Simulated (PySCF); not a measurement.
# From one method to the next for SrF⁺

Starting from one script, swap the method and compare what comes out for SrF⁺.

Computed with PySCF 2.14.0. Level: each script names its method and basis.

2 further runs of the same task are left out: 1 for a known fault of the program, 1 that didn't finish.

### 1 The starting structure

SrF⁺: 2 atoms, charge 1, spin multiplicity 1.

Bond lengths: Sr1–F2 2.255 Å.

### 2 Base script

File input.py:

```python
from pyscf import gto, scf, mp

mol = gto.M(
    atom='Sr 0 0 0; F 0 0 2.255',
    basis='def2-svpd',
    ecp={'Sr': 'def2-svpd'},
    charge=1,
    spin=0,
    symmetry=True,
    verbose=4,
)
mf = scf.RHF(mol)
mf.kernel()
mp.MP2(mf, frozen=1).kernel()
mf.dip_moment()
print('orbital energies (hartree):', mf.mo_energy[..., max(0, mol.nelec[1]-3):mol.nelec[0]+3].round(4))
```

Command:

```
OMP_NUM_THREADS=1 python input.py
```

The program printed:

```text
PySCF version 2.14.0

[INPUT] verbose = 4
[INPUT] num. atoms = 2
[INPUT] num. electrons = 18
[INPUT] charge = 1
[INPUT] spin (= nelec alpha-beta = 2S) = 0
[INPUT] symmetry True subgroup None
[INPUT] Mole.unit = angstrom
[INPUT] Symbol           X                Y                Z      unit          X                Y                Z       unit  Magmom
[INPUT]  1 Sr     0.000000000000   0.000000000000   0.000000000000 AA    0.000000000000   0.000000000000   0.000000000000 Bohr   0.0
[INPUT]  2 F      0.000000000000   0.000000000000   2.255000000000 AA    0.000000000000   0.000000000000   4.261332410894 Bohr   0.0

nuclear repulsion = 21.1201547595565
point group symmetry = Coov
symmetry origin: [0.         0.         0.81599982]
symmetry axis x: [1. 0. 0.]
symmetry axis y: [0. 1. 0.]
symmetry axis z: [0. 0. 1.]
num. orbitals of irrep A1 = 19
num. orbitals of irrep E1x = 11
num. orbitals of irrep E1y = 11
num. orbitals of irrep E2x = 4
num. orbitals of irrep E2y = 4
number of shells = 19
number of NR pGTOs = 85
number of NR cGTOs = 49
basis = def2-svpd
ecp = {'Sr': 'def2-svpd'}

******** <class 'pyscf.scf.hf_symm.SymAdaptedRHF'> ********
method = SymAdaptedRHF
initial guess = minao
damping factor = 0
level_shift factor = 0
DIIS = <class 'pyscf.scf.diis.CDIIS'>
diis_start_cycle = 1
diis_space = 8
diis_damp = 0
SCF conv_tol = 1e-09
SCF conv_tol_grad = None
SCF max_cycles = 50
direct_scf = True
direct_scf_tol = 1e-13
Freeze 0 electrons in irreps []
    18 free electrons in irreps A1 E1x E1y E2x E2y
Set gradient conv threshold to 3.16228e-05
Initial guess from minao.
init E= -118.25437783743
HOMO (A1) = -0.397837999763908  LUMO (E1y) = 0.0354415726949369  gap/eV = 11.79014
cycle= 1 E= -129.230984938541  delta_E=  -11  |g|= 1.15  |ddm|= 2.83
HOMO (E1y) = -0.455526889413589  LUMO (A1) = -0.238732277314451  gap/eV = 5.89928
cycle= 2 E= -129.491914190973  delta_E= -0.261  |g|= 0.716  |ddm|= 1.99
HOMO (E1y) = -0.707964537095133  LUMO (A1) = -0.202934584275809  gap/eV = 13.74256
cycle= 3 E= -129.577908665743  delta_E= -0.086  |g|= 0.166  |ddm|= 0.583
HOMO (E1y) = -0.657627013273538  LUMO (A1) = -0.193136122599086  gap/eV = 12.63944
cycle= 4 E= -129.58239922054  delta_E= -0.00449  |g|= 0.0146  |ddm|= 0.0904
HOMO (E1y) = -0.654277811797751  LUMO (A1) = -0.19371158609383  gap/eV = 12.53265
cycle= 5 E= -129.582475744922  delta_E= -7.65e-05  |g|= 0.00215  |ddm|= 0.0233
HOMO (E1y) = -0.654201047497333  LUMO (A1) = -0.193666029701923  gap/eV = 12.53180
cycle= 6 E= -129.582479545134  delta_E= -3.8e-06  |g|= 0.000534  |ddm|= 0.00499
HOMO (E1y) = -0.654310160583839  LUMO (A1) = -0.193650461390583  gap/eV = 12.53519
cycle= 7 E= -129.582479806253  delta_E= -2.61e-07  |g|= 0.000116  |ddm|= 0.00143
HOMO (E1y) = -0.654326898232396  LUMO (A1) = -0.193645980949043  gap/eV = 12.53577
cycle= 8 E= -129.582479819173  delta_E= -1.29e-08  |g|= 2.74e-05  |ddm|= 0.000374
HOMO (E1y) = -0.654336122555524  LUMO (A1) = -0.19364314196358  gap/eV = 12.53609
cycle= 9 E= -129.582479819659  delta_E= -4.86e-10  |g|= 7.01e-06  |ddm|= 5.31e-05
HOMO (E1y) = -0.654334881467111  LUMO (A1) = -0.193643415101992  gap/eV = 12.53605
Extra cycle  E= -129.582479819687  delta_E= -2.79e-11  |g|= 3.03e-06  |ddm|= 1.19e-05
converged SCF energy = -129.582479819687

******** <class 'pyscf.mp.mp2.RMP2'> ********
nocc = 8, nmo = 48
frozen orbitals 1
E(RMP2) = -129.86307712239  E_corr = -0.280597302703018
E(SCS-RMP2) = -129.849444600031  E_corr = -0.266964780344299
E_corr(same-spin) = -0.080483057191526
E_corr(oppo-spin) = -0.200114245511492

WARN: System has nonzero charge 1; the dipole moment is origin-dependent.
Location of origin: [0. 0. 0.]

Dipole moment(X, Y, Z, Debye):  0.00000,  0.00000, -8.14564
orbital energies (hartree): [-0.6653 -0.6543 -0.6543 -0.1936 -0.1286 -0.1286]
```

It took 0.9 s on 1 thread of Intel Xeon Platinum 8375C at 2.90GHz, shared host; peak memory 0.12 GiB.

Base result: E(SCF) = -129.582480 Eh, 9 cycles, E(MP2) − E(SCF) = -0.28060 Eh.

The bond length is a typed value, not an optimised one. The dipole of an ion depends on the origin.

### 3 MP2

Run 1 changes frozen orbitals: 1 → none.

input.py, as its differences from that of step 2:

```diff
@@ -13,3 +13,3 @@
 mf.kernel()
-mp.MP2(mf, frozen=1).kernel()
+mp.MP2(mf).kernel()
 mf.dip_moment()
```

Command:

```
OMP_NUM_THREADS=1 python input.py
```

The program printed:

```text
PySCF version 2.14.0

[INPUT] verbose = 4
[INPUT] num. atoms = 2
[INPUT] num. electrons = 18
[INPUT] charge = 1
[INPUT] spin (= nelec alpha-beta = 2S) = 0
[INPUT] symmetry True subgroup None
[INPUT] Mole.unit = angstrom
[INPUT] Symbol           X                Y                Z      unit          X                Y                Z       unit  Magmom
[INPUT]  1 Sr     0.000000000000   0.000000000000   0.000000000000 AA    0.000000000000   0.000000000000   0.000000000000 Bohr   0.0
[INPUT]  2 F      0.000000000000   0.000000000000   2.255000000000 AA    0.000000000000   0.000000000000   4.261332410894 Bohr   0.0

nuclear repulsion = 21.1201547595565
point group symmetry = Coov
symmetry origin: [0.         0.         0.81599982]
symmetry axis x: [1. 0. 0.]
symmetry axis y: [0. 1. 0.]
symmetry axis z: [0. 0. 1.]
num. orbitals of irrep A1 = 19
num. orbitals of irrep E1x = 11
num. orbitals of irrep E1y = 11
num. orbitals of irrep E2x = 4
num. orbitals of irrep E2y = 4
number of shells = 19
number of NR pGTOs = 85
number of NR cGTOs = 49
basis = def2-svpd
ecp = {'Sr': 'def2-svpd'}

******** <class 'pyscf.scf.hf_symm.SymAdaptedRHF'> ********
method = SymAdaptedRHF
initial guess = minao
damping factor = 0
level_shift factor = 0
DIIS = <class 'pyscf.scf.diis.CDIIS'>
diis_start_cycle = 1
diis_space = 8
diis_damp = 0
SCF conv_tol = 1e-09
SCF conv_tol_grad = None
SCF max_cycles = 50
direct_scf = True
direct_scf_tol = 1e-13
Freeze 0 electrons in irreps []
    18 free electrons in irreps A1 E1x E1y E2x E2y
Set gradient conv threshold to 3.16228e-05
Initial guess from minao.
init E= -118.25437783743
HOMO (A1) = -0.397837999763908  LUMO (E1y) = 0.0354415726949369  gap/eV = 11.79014
cycle= 1 E= -129.230984938541  delta_E=  -11  |g|= 1.15  |ddm|= 2.83
HOMO (E1y) = -0.455526889413589  LUMO (A1) = -0.238732277314451  gap/eV = 5.89928
cycle= 2 E= -129.491914190973  delta_E= -0.261  |g|= 0.716  |ddm|= 1.99
HOMO (E1y) = -0.707964537095133  LUMO (A1) = -0.202934584275809  gap/eV = 13.74256
cycle= 3 E= -129.577908665743  delta_E= -0.086  |g|= 0.166  |ddm|= 0.583
HOMO (E1y) = -0.657627013273538  LUMO (A1) = -0.193136122599086  gap/eV = 12.63944
cycle= 4 E= -129.58239922054  delta_E= -0.00449  |g|= 0.0146  |ddm|= 0.0904
HOMO (E1y) = -0.654277811797751  LUMO (A1) = -0.19371158609383  gap/eV = 12.53265
cycle= 5 E= -129.582475744922  delta_E= -7.65e-05  |g|= 0.00215  |ddm|= 0.0233
HOMO (E1y) = -0.654201047497333  LUMO (A1) = -0.193666029701923  gap/eV = 12.53180
cycle= 6 E= -129.582479545134  delta_E= -3.8e-06  |g|= 0.000534  |ddm|= 0.00499
HOMO (E1y) = -0.654310160583839  LUMO (A1) = -0.193650461390583  gap/eV = 12.53519
cycle= 7 E= -129.582479806253  delta_E= -2.61e-07  |g|= 0.000116  |ddm|= 0.00143
HOMO (E1y) = -0.654326898232396  LUMO (A1) = -0.193645980949043  gap/eV = 12.53577
cycle= 8 E= -129.582479819173  delta_E= -1.29e-08  |g|= 2.74e-05  |ddm|= 0.000374
HOMO (E1y) = -0.654336122555524  LUMO (A1) = -0.19364314196358  gap/eV = 12.53609
cycle= 9 E= -129.582479819659  delta_E= -4.86e-10  |g|= 7.01e-06  |ddm|= 5.31e-05
HOMO (E1y) = -0.654334881467111  LUMO (A1) = -0.193643415101992  gap/eV = 12.53605
Extra cycle  E= -129.582479819687  delta_E= -2.79e-11  |g|= 3.03e-06  |ddm|= 1.19e-05
converged SCF energy = -129.582479819687

******** <class 'pyscf.mp.mp2.RMP2'> ********
nocc = 9, nmo = 49
E(RMP2) = -129.865199285943  E_corr = -0.28271946625596
E(SCS-RMP2) = -129.8513404655  E_corr = -0.268860645813431
E_corr(same-spin) = -0.081233900415832
E_corr(oppo-spin) = -0.201485565840128

WARN: System has nonzero charge 1; the dipole moment is origin-dependent.
Location of origin: [0. 0. 0.]

Dipole moment(X, Y, Z, Debye):  0.00000,  0.00000, -8.14564
orbital energies (hartree): [-0.6653 -0.6543 -0.6543 -0.1936 -0.1286 -0.1286]
```

Wall time 0.86 s (1 thread of Intel Xeon Platinum 8375C at 2.90GHz, shared host).

This run: E(SCF) = -129.582480 Eh (no change), 9 cycles, E(MP2) − E(SCF) = -0.28272 Eh.

### 4 Gradient

Run 2 changes step after the SCF: mp2 → gradient.

input.py, as its differences from that of step 2:

```diff
@@ -1,2 +1,2 @@
-from pyscf import gto, scf, mp
+from pyscf import gto, scf
 
@@ -13,3 +13,3 @@
 mf.kernel()
-mp.MP2(mf, frozen=1).kernel()
+mf.nuc_grad_method().kernel()
 mf.dip_moment()
```

Command:

```
OMP_NUM_THREADS=1 python input.py
```

The program printed:

```text
PySCF version 2.14.0

[INPUT] verbose = 4
[INPUT] num. atoms = 2
[INPUT] num. electrons = 18
[INPUT] charge = 1
[INPUT] spin (= nelec alpha-beta = 2S) = 0
[INPUT] symmetry True subgroup None
[INPUT] Mole.unit = angstrom
[INPUT] Symbol           X                Y                Z      unit          X                Y                Z       unit  Magmom
[INPUT]  1 Sr     0.000000000000   0.000000000000   0.000000000000 AA    0.000000000000   0.000000000000   0.000000000000 Bohr   0.0
[INPUT]  2 F      0.000000000000   0.000000000000   2.255000000000 AA    0.000000000000   0.000000000000   4.261332410894 Bohr   0.0

nuclear repulsion = 21.1201547595565
point group symmetry = Coov
symmetry origin: [0.         0.         0.81599982]
symmetry axis x: [1. 0. 0.]
symmetry axis y: [0. 1. 0.]
symmetry axis z: [0. 0. 1.]
num. orbitals of irrep A1 = 19
num. orbitals of irrep E1x = 11
num. orbitals of irrep E1y = 11
num. orbitals of irrep E2x = 4
num. orbitals of irrep E2y = 4
number of shells = 19
number of NR pGTOs = 85
number of NR cGTOs = 49
basis = def2-svpd
ecp = {'Sr': 'def2-svpd'}

******** <class 'pyscf.scf.hf_symm.SymAdaptedRHF'> ********
method = SymAdaptedRHF
initial guess = minao
damping factor = 0
level_shift factor = 0
DIIS = <class 'pyscf.scf.diis.CDIIS'>
diis_start_cycle = 1
diis_space = 8
diis_damp = 0
SCF conv_tol = 1e-09
SCF conv_tol_grad = None
SCF max_cycles = 50
direct_scf = True
direct_scf_tol = 1e-13
Freeze 0 electrons in irreps []
    18 free electrons in irreps A1 E1x E1y E2x E2y
Set gradient conv threshold to 3.16228e-05
Initial guess from minao.
init E= -118.25437783743
HOMO (A1) = -0.397837999763908  LUMO (E1y) = 0.0354415726949369  gap/eV = 11.79014
cycle= 1 E= -129.230984938541  delta_E=  -11  |g|= 1.15  |ddm|= 2.83
HOMO (E1y) = -0.455526889413589  LUMO (A1) = -0.238732277314451  gap/eV = 5.89928
cycle= 2 E= -129.491914190973  delta_E= -0.261  |g|= 0.716  |ddm|= 1.99
HOMO (E1y) = -0.707964537095133  LUMO (A1) = -0.202934584275809  gap/eV = 13.74256
cycle= 3 E= -129.577908665743  delta_E= -0.086  |g|= 0.166  |ddm|= 0.583
HOMO (E1y) = -0.657627013273538  LUMO (A1) = -0.193136122599086  gap/eV = 12.63944
cycle= 4 E= -129.58239922054  delta_E= -0.00449  |g|= 0.0146  |ddm|= 0.0904
HOMO (E1y) = -0.654277811797751  LUMO (A1) = -0.19371158609383  gap/eV = 12.53265
cycle= 5 E= -129.582475744922  delta_E= -7.65e-05  |g|= 0.00215  |ddm|= 0.0233
HOMO (E1y) = -0.654201047497333  LUMO (A1) = -0.193666029701923  gap/eV = 12.53180
cycle= 6 E= -129.582479545134  delta_E= -3.8e-06  |g|= 0.000534  |ddm|= 0.00499
HOMO (E1y) = -0.654310160583839  LUMO (A1) = -0.193650461390583  gap/eV = 12.53519
cycle= 7 E= -129.582479806253  delta_E= -2.61e-07  |g|= 0.000116  |ddm|= 0.00143
HOMO (E1y) = -0.654326898232396  LUMO (A1) = -0.193645980949043  gap/eV = 12.53577
cycle= 8 E= -129.582479819173  delta_E= -1.29e-08  |g|= 2.74e-05  |ddm|= 0.000374
HOMO (E1y) = -0.654336122555524  LUMO (A1) = -0.19364314196358  gap/eV = 12.53609
cycle= 9 E= -129.582479819659  delta_E= -4.86e-10  |g|= 7.01e-06  |ddm|= 5.31e-05
HOMO (E1y) = -0.654334881467111  LUMO (A1) = -0.193643415101992  gap/eV = 12.53605
Extra cycle  E= -129.582479819687  delta_E= -2.79e-11  |g|= 3.03e-06  |ddm|= 1.19e-05
converged SCF energy = -129.582479819687

******** <class 'pyscf.grad.rhf.Gradients'> for <class 'pyscf.scf.hf_symm.SymAdaptedRHF'> ********
unit = Eh/Bohr
--------------- SymAdaptedRHF gradients ---------------
         x                y                z
0 Sr     0.0000000000     0.0000000000    -0.0474452634
1 F     0.0000000000     0.0000000000     0.0474452634
----------------------------------------------

WARN: System has nonzero charge 1; the dipole moment is origin-dependent.
Location of origin: [0. 0. 0.]

Dipole moment(X, Y, Z, Debye):  0.00000,  0.00000, -8.14564
orbital energies (hartree): [-0.6653 -0.6543 -0.6543 -0.1936 -0.1286 -0.1286]
```

It took 1.6 s on 1 thread of Intel Xeon Platinum 8375C at 2.90GHz, shared host.

This run: E(SCF) = -129.582480 Eh (no change), 9 cycles, gradient on the second atom 0.0474 Eh/bohr.

### 5 Population analysis

Run 3 changes step after the SCF: mp2 → analyze.

input.py, as its differences from that of step 2:

```diff
@@ -1,2 +1,2 @@
-from pyscf import gto, scf, mp
+from pyscf import gto, scf
 
@@ -13,3 +13,3 @@
 mf.kernel()
-mp.MP2(mf, frozen=1).kernel()
+mf.mulliken_pop()
 mf.dip_moment()
```

Command:

```
OMP_NUM_THREADS=1 python input.py
```

The program printed:

```text
PySCF version 2.14.0

[INPUT] verbose = 4
[INPUT] num. atoms = 2
[INPUT] num. electrons = 18
[INPUT] charge = 1
[INPUT] spin (= nelec alpha-beta = 2S) = 0
[INPUT] symmetry True subgroup None
[INPUT] Mole.unit = angstrom
[INPUT] Symbol           X                Y                Z      unit          X                Y                Z       unit  Magmom
[INPUT]  1 Sr     0.000000000000   0.000000000000   0.000000000000 AA    0.000000000000   0.000000000000   0.000000000000 Bohr   0.0
[INPUT]  2 F      0.000000000000   0.000000000000   2.255000000000 AA    0.000000000000   0.000000000000   4.261332410894 Bohr   0.0

nuclear repulsion = 21.1201547595565
point group symmetry = Coov
symmetry origin: [0.         0.         0.81599982]
symmetry axis x: [1. 0. 0.]
symmetry axis y: [0. 1. 0.]
symmetry axis z: [0. 0. 1.]
num. orbitals of irrep A1 = 19
num. orbitals of irrep E1x = 11
num. orbitals of irrep E1y = 11
num. orbitals of irrep E2x = 4
num. orbitals of irrep E2y = 4
number of shells = 19
number of NR pGTOs = 85
number of NR cGTOs = 49
basis = def2-svpd
ecp = {'Sr': 'def2-svpd'}

******** <class 'pyscf.scf.hf_symm.SymAdaptedRHF'> ********
method = SymAdaptedRHF
initial guess = minao
damping factor = 0
level_shift factor = 0
DIIS = <class 'pyscf.scf.diis.CDIIS'>
diis_start_cycle = 1
diis_space = 8
diis_damp = 0
SCF conv_tol = 1e-09
SCF conv_tol_grad = None
SCF max_cycles = 50
direct_scf = True
direct_scf_tol = 1e-13
Freeze 0 electrons in irreps []
    18 free electrons in irreps A1 E1x E1y E2x E2y
Set gradient conv threshold to 3.16228e-05
Initial guess from minao.
init E= -118.25437783743
HOMO (A1) = -0.397837999763908  LUMO (E1y) = 0.0354415726949369  gap/eV = 11.79014
cycle= 1 E= -129.230984938541  delta_E=  -11  |g|= 1.15  |ddm|= 2.83
HOMO (E1y) = -0.455526889413589  LUMO (A1) = -0.238732277314451  gap/eV = 5.89928
cycle= 2 E= -129.491914190973  delta_E= -0.261  |g|= 0.716  |ddm|= 1.99
HOMO (E1y) = -0.707964537095133  LUMO (A1) = -0.202934584275809  gap/eV = 13.74256
cycle= 3 E= -129.577908665743  delta_E= -0.086  |g|= 0.166  |ddm|= 0.583
HOMO (E1y) = -0.657627013273538  LUMO (A1) = -0.193136122599086  gap/eV = 12.63944
cycle= 4 E= -129.58239922054  delta_E= -0.00449  |g|= 0.0146  |ddm|= 0.0904
HOMO (E1y) = -0.654277811797751  LUMO (A1) = -0.19371158609383  gap/eV = 12.53265
cycle= 5 E= -129.582475744922  delta_E= -7.65e-05  |g|= 0.00215  |ddm|= 0.0233
HOMO (E1y) = -0.654201047497333  LUMO (A1) = -0.193666029701923  gap/eV = 12.53180
cycle= 6 E= -129.582479545134  delta_E= -3.8e-06  |g|= 0.000534  |ddm|= 0.00499
HOMO (E1y) = -0.654310160583839  LUMO (A1) = -0.193650461390583  gap/eV = 12.53519
cycle= 7 E= -129.582479806253  delta_E= -2.61e-07  |g|= 0.000116  |ddm|= 0.00143
HOMO (E1y) = -0.654326898232396  LUMO (A1) = -0.193645980949043  gap/eV = 12.53577
cycle= 8 E= -129.582479819173  delta_E= -1.29e-08  |g|= 2.74e-05  |ddm|= 0.000374
HOMO (E1y) = -0.654336122555524  LUMO (A1) = -0.19364314196358  gap/eV = 12.53609
cycle= 9 E= -129.582479819659  delta_E= -4.86e-10  |g|= 7.01e-06  |ddm|= 5.31e-05
HOMO (E1y) = -0.654334881467111  LUMO (A1) = -0.193643415101992  gap/eV = 12.53605
Extra cycle  E= -129.582479819687  delta_E= -2.79e-11  |g|= 3.03e-06  |ddm|= 1.19e-05
converged SCF energy = -129.582479819687
 ** Mulliken pop  **
pop of  0 Sr 4s           0.73384
pop of  0 Sr 5s           1.23476
pop of  0 Sr 6s           0.06579
pop of  0 Sr 7s          -0.01150
pop of  0 Sr 4px          1.95956
pop of  0 Sr 4py          1.95956
pop of  0 Sr 4pz          1.96847
pop of  0 Sr 5px          0.04488
pop of  0 Sr 5py          0.04488
pop of  0 Sr 5pz          0.02902
pop of  0 Sr 6px         -0.00560
pop of  0 Sr 6py         -0.00560
pop of  0 Sr 6pz         -0.00437
pop of  0 Sr 7px          0.00070
pop of  0 Sr 7py          0.00070
pop of  0 Sr 7pz          0.00137
pop of  0 Sr 4dxy         0.00000
pop of  0 Sr 4dyz         0.03524
pop of  0 Sr 4dz^2        0.09136
pop of  0 Sr 4dxz         0.03524
pop of  0 Sr 4dx2-y2      0.00000
pop of  0 Sr 5dxy         0.00000
pop of  0 Sr 5dyz        -0.00723
pop of  0 Sr 5dz^2       -0.00024
pop of  0 Sr 5dxz        -0.00723
pop of  0 Sr 5dx2-y2      0.00000
pop of  1 F 1s            1.99138
pop of  1 F 2s            1.10933
pop of  1 F 3s            0.84970
pop of  1 F 4s            0.04654
pop of  1 F 2px           1.10080
pop of  1 F 2py           1.10080
pop of  1 F 2pz           1.08767
pop of  1 F 3px           0.76456
pop of  1 F 3py           0.76456
pop of  1 F 3pz           0.75615
pop of  1 F 4px           0.10271
pop of  1 F 4py           0.10271
pop of  1 F 4pz           0.05078
pop of  1 F 3dxy          0.00000
pop of  1 F 3dyz          0.00030
pop of  1 F 3dz^2         0.00050
pop of  1 F 3dxz          0.00030
pop of  1 F 3dx2-y2       0.00000
pop of  1 F 4dxy          0.00000
pop of  1 F 4dyz          0.00406
pop of  1 F 4dz^2        -0.00055
pop of  1 F 4dxz          0.00406
pop of  1 F 4dx2-y2       0.00000
 ** Mulliken atomic charges  **
charge of    0Sr =      1.83637
charge of    1F =     -0.83637

WARN: System has nonzero charge 1; the dipole moment is origin-dependent.
Location of origin: [0. 0. 0.]

Dipole moment(X, Y, Z, Debye):  0.00000,  0.00000, -8.14564
orbital energies (hartree): [-0.6653 -0.6543 -0.6543 -0.1936 -0.1286 -0.1286]
```

Run time: 0.69 s. Hardware: 1 thread of Intel Xeon Platinum 8375C at 2.90GHz, shared host.

Outcome: E(SCF) = -129.582480 Eh (no change), 9 cycles.

(Continued in part 2 of 2.)
